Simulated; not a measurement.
# One shape, several levels: doublet GeSiH4O+

Wanted: a comparison of 6 runs (U-r2SCAN/def2-SVP, U-revPBE/def2-SVP, U-wB97M-V/def2-SVP, UBLYP/def2-SVP, UPBE0/def2-SVP, UBCCD(T)/def2-SVP) of doublet GeSiH4O+. 

The calculation is run with an electronic-structure code.

68 further runs of the same task are left out: 68 set aside as unsound or not needed.

## Step 1: The molecule

The species is GeSiH4O+ (7 atoms), meant as a doublet with charge +1. SMILES of the parent species: `[SiH3][O][GeH]`. The shape is that of a PBE0-D4/def2-TZVP optimisation. This is one conformer, not always the lowest. That shape belongs to the parent species and isn't relaxed for this state.

Bond lengths: Si1–O2 1.643 Å, O2–Ge3 1.789 Å, Si1–H4 1.490 Å, Si1–H5 1.485 Å, Si1–H6 1.485 Å, Ge3–H7 1.605 Å. Angles: Si1–O2–Ge3 134.1°, O2–Si1–H4 110.8°, O2–Si1–H5 109.3°, O2–Si1–H6 109.3°, O2–Ge3–H7 93.5°, H4–Si1–H5 109.1°, H4–Si1–H6 109.1°, H5–Si1–H6 109.4°.

## Step 2: A single-point energy at U-r2SCAN/def2-SVP (run 1)

Contents of run.yaml:

```yaml
crystal:
  periodic: [false, false, false]
  atoms:
    - symbol: Si
      position_ang: [-0.741700, 0.650900, -0.296500]
    - symbol: O
      position_ang: [0.533500, -0.139300, 0.373700]
    - symbol: Ge
      position_ang: [1.261400, -1.756200, 0.134200]
    - symbol: H
      position_ang: [-1.409200, -0.197600, -1.323800]
    - symbol: H
      position_ang: [-0.260900, 1.901300, -0.937500]
    - symbol: H
      position_ang: [-1.722500, 0.988100, 0.766400]
    - symbol: H
      position_ang: [2.400800, -1.515100, 1.238000]
basis:
  gaussian: {orbitals: def2-SVP}
total_charge: 1
magnetization: {spin_polarized: true, initial_magnetization: 1}
hamiltonian: {xc: r2scan}
accuracy: high
output: {orbitals: {seedname: orbitals}}
```

Run with:

```bash
$ dft run run.yaml --threads 1 --pin off --max-ram 3480MiB --events-out events.jsonl --progress --plain --runs-dir runs
```

What it wrote:

```text
Warning: RAYON_NUM_THREADS=1 ignored (pool sized by the plan → 1); use --threads N
Functional definition: r2SCAN
  name "r2SCAN"
  parameter k0 = 0.174
  parameter k1 = 0.065
  parameter a1 = 4.9479
  exchange = r2scan_x(k0 = k0, k1 = k1, a1 = a1)
  correlation = r2scan_c
1723 factors; integrals over basis functions are off by at most 5.4e-9 eV
mean field evaluation 1: about -66469.6367 eV, gradient 6.3e1 eV
mean field evaluation 2: about -66284.5995 eV, gradient 1.5e2 eV
mean field evaluation 4: about -66480.2495 eV, gradient 2.0e1 eV
mean field evaluation 8: about -66486.3199 eV, gradient 5.8e-1 eV
mean field evaluation 16: about -66486.3211 eV, gradient 1.7e-3 eV
mean field evaluation 32: about -66486.3211 eV, gradient 2.2e-8 eV
mean field -66486.32111486 eV, -2443.3272349242 hartree, gradient 2.2e-8 eV, S^2 0.759505; 4 other end points of the search recorded, 0 dependent functions left out
reference -66486.32111747 eV, -2443.3272350200 hartree; 29, 28 occupied and 55, 56 virtual orbitals, 1723 factors
Total energy: -66486.32111747 eV, -2443.3272350200 hartree
```

Wall time 23 s (1 thread of AMD EPYC 7R43 (Zen 3), shared host); peak memory 0.4 GiB.

## Step 3: The energy at U-revPBE/def2-SVP (run 2)

Contents of job.yaml:

```yaml
crystal:
  periodic: [false, false, false]
  atoms:
    - {symbol: Si, position_ang: [-0.741700, 0.650900, -0.296500]}
    - {symbol: O, position_ang: [0.533500, -0.139300, 0.373700]}
    - {symbol: Ge, position_ang: [1.261400, -1.756200, 0.134200]}
    - {symbol: H, position_ang: [-1.409200, -0.197600, -1.323800]}
    - {symbol: H, position_ang: [-0.260900, 1.901300, -0.937500]}
    - {symbol: H, position_ang: [-1.722500, 0.988100, 0.766400]}
    - {symbol: H, position_ang: [2.400800, -1.515100, 1.238000]}
basis:
  gaussian:
    orbitals: def2-SVP
accuracy: high
hamiltonian:
  xc: {name: revPBE}
output: {orbitals: {seedname: orbitals}}
magnetization:
  spin_polarized: true
  initial_magnetization: 1
total_charge: 1
```

Run with:

```bash
$ dft run job.yaml --threads 1 --pin off --max-ram 3480MiB --events-out events.jsonl --progress --plain --runs-dir runs
```

What it wrote:

```text
Warning: RAYON_NUM_THREADS=1 ignored (pool sized by the plan → 1); use --threads N
Functional definition: revPBE
  name "revPBE"
  parameter kappa = 1.245
  parameter beta = 0.06672455060314922
  exchange = pbe_x(kappa = kappa, mu = beta*pi^2/3)
  correlation = pbe_c(beta = beta)
1723 factors; integrals over basis functions are off by at most 5.4e-9 eV
mean field evaluation 1: about -66462.7649 eV, gradient 6.8e1 eV
mean field evaluation 2: about -66258.1433 eV, gradient 1.5e2 eV
mean field evaluation 4: about -66475.1890 eV, gradient 2.1e1 eV
mean field evaluation 8: about -66481.7712 eV, gradient 9.1e-1 eV
mean field evaluation 16: about -66481.7688 eV, gradient 2.0e-3 eV
mean field evaluation 32: about -66480.6215 eV, gradient 7.2e0 eV
mean field -66481.76878880 eV, -2443.1599400271 hartree, gradient 1.8e-8 eV, S^2 0.753855; 4 other end points of the search recorded, 0 dependent functions left out
reference -66481.76879316 eV, -2443.1599401871 hartree; 29, 28 occupied and 55, 56 virtual orbitals, 1723 factors
Total energy: -66481.76879316 eV, -2443.1599401871 hartree
```

Wall time 9.9 s (1 thread of AMD EPYC 7R43 (Zen 3), shared host); peak memory 0.26 GiB.

Runs 3 to 5 aren't shown in full; the table further down has their settings and results.

## Step 4: The energy at UBCCD(T)/def2-SVP (run 6)

Contents of molecule.yaml:

```yaml
crystal:
  periodic: [false, false, false]
  atoms:
    - {symbol: Si, position_ang: [-0.741700, 0.650900, -0.296500]}
    - {symbol: O, position_ang: [0.533500, -0.139300, 0.373700]}
    - {symbol: Ge, position_ang: [1.261400, -1.756200, 0.134200]}
    - {symbol: H, position_ang: [-1.409200, -0.197600, -1.323800]}
    - {symbol: H, position_ang: [-0.260900, 1.901300, -0.937500]}
    - {symbol: H, position_ang: [-1.722500, 0.988100, 0.766400]}
    - {symbol: H, position_ang: [2.400800, -1.515100, 1.238000]}
basis:
  gaussian:
    orbitals: def2-SVP
total_charge: 1
magnetization:
  spin_polarized: true
  initial_magnetization: 1
correlation:
  method: bccd_t
  frozen_orbitals: {Ge: 9, H: 0, O: 1, Si: 5}
accuracy: high
scf:
  omitted_lower_state_checks: [cluster_reference, increment]
```

Run with:

```bash
$ dft run molecule.yaml --threads 1 --pin off --max-ram 3480MiB --events-out events.jsonl --progress --plain --runs-dir runs
```

What it wrote:

```text
Warning: RAYON_NUM_THREADS=1 ignored (pool sized by the plan → 1); use --threads N
[... 13 lines left out ...]
15 core orbitals not correlated: weight in the atoms' cores, before any rotation towards them, 1.000 or more for the frozen orbitals, at most 0.000 for the correlated occupied ones
[... 33 lines left out ...]
Total energy: -66431.55073727 eV, -2441.3144606722 hartree
Checks for a lower state left out: cluster_reference, increment
```

Wall time 65 s (1 thread of AMD EPYC 7R43 (Zen 3), shared host); peak memory 0.99 GiB.

## Step 5: Overview of the runs

```csv
run,level,frozen core orbitals,energy (Eh),HOMO energy (eV),LUMO energy (eV),⟨S²⟩,wall time
1,U-r2SCAN/def2-SVP,–,-2443.327235,-12.76,-11.85,0.760,23 s
2,U-revPBE/def2-SVP,–,-2443.159940,-12.50,-11.87,0.754,9.9 s
3,U-wB97M-V/def2-SVP,–,-2443.228034,-15.73,-9.39,0.759,83 s
4,UBLYP/def2-SVP,–,-2443.448366,-12.44,-11.87,0.754,9.9 s
5,UPBE0/def2-SVP,–,-2442.926667,-13.64,-11.25,0.759,12 s
6,UBCCD(T)/def2-SVP,15,-2441.314461,–,–,0.785,65 s
```

## Step 6: Summary of results

```
                                           quantity           value
                                run 6: total energy  -2441.31446 Eh
run 6: correlation energy (15 core orbitals frozen)      -520.2 mEh
                              run 6: (T) correction      -18.31 mEh
           run 6: ⟨S²⟩ of the reference determinant           0.785
```

Totals of different functionals can't be ranked against each other. All runs together took 3.4 min, the longest 83 s.
